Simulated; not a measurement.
**SF (Monosulfur monofluoride) at USVWN5/STO-3G**

Aim: the electronic atomisation energy of SF (Monosulfur monofluoride) at USVWN5/STO-3G, from 3 runs. 

The calculation is run with an electronic-structure code.

34 further runs of the same task are left out: 6 that didn't finish, 28 set aside as unsound or not needed.

## Step 1: The system as given

SF: 2 atoms, total charge 0, spin state doublet. As SMILES, `F[S]`. The shape is that of a PBE0-D4/def2-TZVP optimisation.

Bond lengths: F1–S2 1.594 Å.

## Step 2: The energy at USVWN5/STO-3G

molecule.yaml reads:

```yaml
crystal:
  periodic: [false, false, false]
  atoms:
    - {symbol: F, position_ang: [-0.000000, -0.000000, 0.016120]}
    - {symbol: S, position_ang: [0.000000, 0.000000, 1.610410]}
basis:
  gaussian: {orbitals: STO-3G}
magnetization: {spin_polarized: true, initial_magnetization: 1}
hamiltonian: {xc: {name: SVWN5}}
accuracy: high
```

Launch:

```console
$ dft run molecule.yaml --threads 1 --pin off --max-ram 3480MiB --events-out events.jsonl --progress --plain --runs-dir runs
```

The log of the run:

```text
Warning: RAYON_NUM_THREADS=1 ignored (pool sized by the plan → 1); use --threads N
Functional definition: SVWN5
  name "SVWN5"
  exchange = slater_x
  correlation = vwn5_c
224 factors; integrals over basis functions are off by at most 2.9e-8 eV
mean field evaluation 1: about -13333.9642 eV, gradient 6.5e0 eV
mean field evaluation 2: about -13333.1378 eV, gradient 1.2e1 eV
mean field evaluation 4: about -13334.2653 eV, gradient 4.9e-1 eV
mean field evaluation 8: about -13334.2550 eV, gradient 1.3e-1 eV
mean field evaluation 16: about -13334.2553 eV, gradient 3.5e-6 eV
mean field evaluation 32: about -13334.2553 eV, gradient 4.7e-3 eV
mean field -13334.25533592 eV, -490.0248453120 hartree, gradient 2.8e-8 eV, S^2 0.750073; 1 other end points of the search recorded, 0 dependent functions left out
reference -13334.25533678 eV, -490.0248453436 hartree; 13, 12 occupied and 1, 2 virtual orbitals, 224 factors
Total energy: -13334.25533678 eV, -490.0248453436 hartree
```

It took 1 s on 1 thread of Arm Neoverse V1, shared host.

## Step 3: The F atom

run.yaml reads:

```yaml
crystal:
  periodic: [false, false, false]
  atoms:
    - {symbol: F, position_ang: [0.000000, 0.000000, 0.000000]}
basis:
  gaussian:
    orbitals: STO-3G
total_charge: 0
magnetization:
  spin_polarized: true
  initial_magnetization: 1
hamiltonian:
  xc: {name: SVWN5}
accuracy: high
```

Run the same way, it converges to -97.58875 Eh (log not shown).

## Step 4: The S atom at the same level

in.yaml reads:

```yaml
crystal:
  periodic: [false, false, false]
  atoms:
    - {symbol: S, position_ang: [0.000000, 0.000000, 0.000000]}
basis:
  gaussian:
    orbitals: STO-3G
magnetization:
  spin_polarized: true
  initial_magnetization: 2
hamiltonian:
  xc: {name: SVWN5}
accuracy: high
```

Run the same way, it converges to -392.24376 Eh (log not shown).

## Step 5: Results

At USVWN5/STO-3G:

```
                     quantity          value
       molecule: total energy  -490.02485 Eh
               molecule: ⟨S²⟩          0.750
         F atom: total energy   -97.58875 Eh
                 F atom: ⟨S²⟩          0.750
         S atom: total energy  -392.24376 Eh
                 S atom: ⟨S²⟩          2.000
electronic atomisation energy       5.234 eV
```

What this shows: Taking the molecule apart into free atoms costs 5.23 eV (121 kcal/mol), before zero-point energy and without spin-orbit coupling. In a minimal basis such a difference can be off by several eV, whatever the method.
